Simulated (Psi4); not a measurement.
# CH5BN2 (SMILES NC1BN1) at revPBE/cc-pVDZ

Aim: the vertical singlet–triplet gap of CH5BN2 at revPBE/cc-pVDZ, from 2 runs. 

The calculation is run with Psi4 1.11.

1 further run of the same task is left out (it didn't finish).

**1. The structure to begin with**

CH5BN2 has 9 atoms, charge 0, and is taken as a singlet. SMILES: `NC1BN1`. The shape is that of a PBE0-D4/def2-TZVP optimisation. This is one conformer, not always the lowest.

Bond lengths: N1–C2 1.431 Å, C2–B3 1.561 Å, C2–N4 1.467 Å, B3–N4 1.341 Å, N1–H5 1.010 Å, N1–H6 1.010 Å, C2–H7 1.092 Å, B3–H8 1.184 Å, N4–H9 1.004 Å. Some angles: N1–C2–B3 121.1°, N1–C2–N4 117.3°, B3–C2–N4 52.5°, C2–B3–N4 60.2°, C2–N4–B3 67.4°, N1–C2–H7 115.1°, B3–C2–H7 121.0°, N4–C2–H7 113.6°, C2–N1–H5 112.4°, C2–N1–H6 112.7°.

**2. The energy at revPBE/cc-pVDZ**

Input file ch5bn2.in:

```
memory 1600 MB

molecule system {
  N      0.142900     1.194400    -0.640600
  C     -0.364200    -0.077200    -0.222300
  B      0.591200    -1.194100     0.303200
  N     -0.130500    -0.469900     1.171500
  H      0.784000     1.117400    -1.417000
  H     -0.589900     1.842600    -0.892400
  H     -1.366400    -0.317200    -0.582700
  H      1.414200    -2.039000     0.194700
  H     -0.392800    -0.103200     2.068300
  symmetry c1
}

set {
  puream               true
  e_convergence        1e-09
  d_convergence        1e-08
  scf_type             pk
  dft_radial_points    99
  dft_spherical_points 590
}

E, wfn = energy("revpbe/cc-pVDZ", return_wfn=True)
oeprop(wfn, "LOWDIN_CHARGES", "WIBERG_LOWDIN_INDICES", "MULLIKEN_CHARGES")
```

The run is started by

```console
$ psi4 -i ch5bn2.in -o ch5bn2.out -n 1
```

ch5bn2.out (excerpt; [...] marks lines left out):

```text
[...]
  Running in c1 symmetry.
[...]
  Nuclear repulsion =  109.448343715886125
[...]
  Multiplicity = 1
[...]
  Nalpha       = 15
  Nbeta        = 15
[...]
    Number of basis functions: 81
[...]
   @RKS iter   1:  -174.93394368830712    1.01954e-01   1.18063e-02 ADIIS/DIIS
[...]
   @RKS iter  12:  -175.38852120709268   -9.69180e-12   9.27320e-09 DIIS
[...]
    Orbital Energies [Eh]
    ---------------------
    Doubly Occupied:
       1A    -14.008063     2A    -13.980078     3A     -9.936986
       4A     -6.512618     5A     -0.850075     6A     -0.770607
       7A     -0.573546     8A     -0.485552     9A     -0.429289
      10A     -0.400615    11A     -0.382333    12A     -0.310970
      13A     -0.243986    14A     -0.226128    15A     -0.184080
[...]
  @RKS Final Energy:  -175.38852120709268
   => Energetics <=
    Nuclear Repulsion Energy =            109.4483437158861250
    One-Electron Energy =                -452.9051143338307952
    Two-Electron Energy =                 193.2545979563431615
    DFT Exchange-Correlation Energy =     -25.1863485454911427
    Empirical Dispersion Energy =           0.0000000000000000
    VV10 Nonlocal Energy =                  0.0000000000000000
    Total Energy =                       -175.3885212070926798
[...]
 Multipole Moments:
 ------------------------------------------------------------------------------------
     Multipole            Electronic (a.u.)      Nuclear  (a.u.)        Total (a.u.)
 ------------------------------------------------------------------------------------
 L = 1.  Multiply by 2.5417464519 to convert [e a0] to [Debye]
 Dipole X            :          0.4734584           -0.8489416           -0.3754832
 Dipole Y            :         -1.5279951            1.8335889            0.3055938
 Dipole Z            :          1.3608243           -1.3772831           -0.0164588
 Magnitude           :                                                    0.4844028
[...]
  Mulliken Charges: (a.u.)
   Center  Symbol    Alpha    Beta     Spin     Total
       1     N     3.57236  3.57236  0.00000 -0.14472
       2     C     2.97769  2.97769  0.00000  0.04463
       3     B     2.55003  2.55003  0.00000 -0.10006
       4     N     3.47448  3.47448  0.00000  0.05104
       5     H     0.46362  0.46362  0.00000  0.07276
       6     H     0.47335  0.47335  0.00000  0.05329
       7     H     0.50891  0.50891  0.00000 -0.01781
       8     H     0.50996  0.50996  0.00000 -0.01991
       9     H     0.46961  0.46961  0.00000  0.06078
   Total alpha = 15.00000, Total beta = 15.00000, Total charge = -0.00000
[...]
```

Wall time 23 s (1 thread of Intel Xeon Platinum 8375C at 2.90GHz (Ice Lake), shared host); peak memory 0.9 GiB.

**3. The triplet at the same level**

Input file job.py:

```python
import psi4

psi4.set_memory(1600000000)
psi4.set_num_threads(1)
psi4.set_output_file('psi4.out', False)

molecule = psi4.geometry("""
0 3
N      0.27004186     2.25708888    -1.21055856
C     -0.68823825    -0.14588686    -0.42008612
B      1.11720608    -2.25652197     0.57296496
N     -0.24660926    -0.88798231     2.21381415
H      1.48154528     2.11157997    -2.67774192
H     -1.11474944     3.48200936    -1.68639159
H     -2.58212178    -0.59942113    -1.10114341
H      2.67245069    -3.85315157     0.36792968
H     -0.74228442    -0.19501974     3.90852054
units bohr
symmetry c1
""")

options = {'basis': 'cc-pVDZ', 'reference': 'uks', 'puream': True, 'e_convergence': 1e-09, 'd_convergence': 1e-08, 'scf_type': 'pk', 'dft_radial_points': 99, 'dft_spherical_points': 590, 'maxiter': 100}
psi4.set_options(options)

E, wfn = psi4.energy('revpbe', return_wfn=True)
print('E =', round(E, 9))
```

The run is started by

```console
$ python job.py
```

psi4.out (excerpt; [...] marks lines left out):

```text
[...]
  Running in c1 symmetry.
[...]
  Nuclear repulsion =  109.448343824490209
[...]
  Multiplicity = 3
[...]
  Nalpha       = 16
  Nbeta        = 14
[...]
    Number of basis functions: 81
[...]
   @UKS iter   1:  -174.66220141002279    3.73696e-01   1.15395e-02 ADIIS/DIIS
[...]
   @UKS iter  18:  -175.19828567395757   -2.13163e-12   8.37152e-09 DIIS
[...]
   @S^2 Observed:                2.004733517E+00
[...]
    Orbital Energies [Eh]
    ---------------------
    Alpha Occupied:
       1A    -14.049413     2A    -14.026537     3A     -9.985239
       4A     -6.479030     5A     -0.889712     6A     -0.820533
       7A     -0.604987     8A     -0.522567     9A     -0.477093
      10A     -0.447057    11A     -0.387401    12A     -0.311917
      13A     -0.279052    14A     -0.261246    15A     -0.243520
      16A     -0.028758
    Alpha Virtual:
      17A      0.022329    18A      0.042618    19A      0.060284
      20A      0.081759    21A      0.121251    22A      0.143304
      23A      0.158837    24A      0.200210    25A      0.292145
[...]
  @UKS Final Energy:  -175.19828567395757
   => Energetics <=
    Nuclear Repulsion Energy =            109.4483438244902089
    One-Electron Energy =                -451.9927492671047276
    Two-Electron Energy =                 192.4888805466551389
    DFT Exchange-Correlation Energy =     -25.1427607779982196
    Empirical Dispersion Energy =           0.0000000000000000
    VV10 Nonlocal Energy =                  0.0000000000000000
    Total Energy =                       -175.1982856739575709
[...]
 Multipole Moments:
 ------------------------------------------------------------------------------------
     Multipole            Electronic (a.u.)      Nuclear  (a.u.)        Total (a.u.)
 ------------------------------------------------------------------------------------
 L = 1.  Multiply by 2.5417464519 to convert [e a0] to [Debye]
 Dipole X            :         -0.0006024           -0.8489416           -0.8495440
 Dipole Y            :         -0.5558775            1.8335889            1.2777114
 Dipole Z            :          1.2103199           -1.3772831           -0.1669632
 Magnitude           :                                                    1.5434209
[...]
```

On the terminal:

```text
E = -175.198285674
```

Run time: 44 s. Hardware: 1 thread of Intel Xeon Platinum 8375C at 2.90GHz (Ice Lake), shared host; peak memory 0.9 GiB.

**4. What came out**

Level: revPBE/cc-pVDZ.

```
                                        quantity          value
                           singlet: total energy  -175.38852 Eh
                          singlet: dipole moment         1.23 D
                            singlet: HOMO energy       -5.01 eV
                            singlet: LUMO energy       -0.28 eV
                          singlet: HOMO–LUMO gap        4.72 eV
                           triplet: total energy  -175.19829 Eh
                          triplet: dipole moment         3.92 D
     triplet: HOMO energy (highest over α and β)       -0.78 eV
                                   triplet: ⟨S²⟩          2.005
vertical energy of the triplet above the singlet       5.177 eV
```

At this shape the triplet lies 5.18 eV (499 kJ/mol) above the singlet. Mulliken charges (singlet) run from -0.14 on N1 to +0.07 on H5.
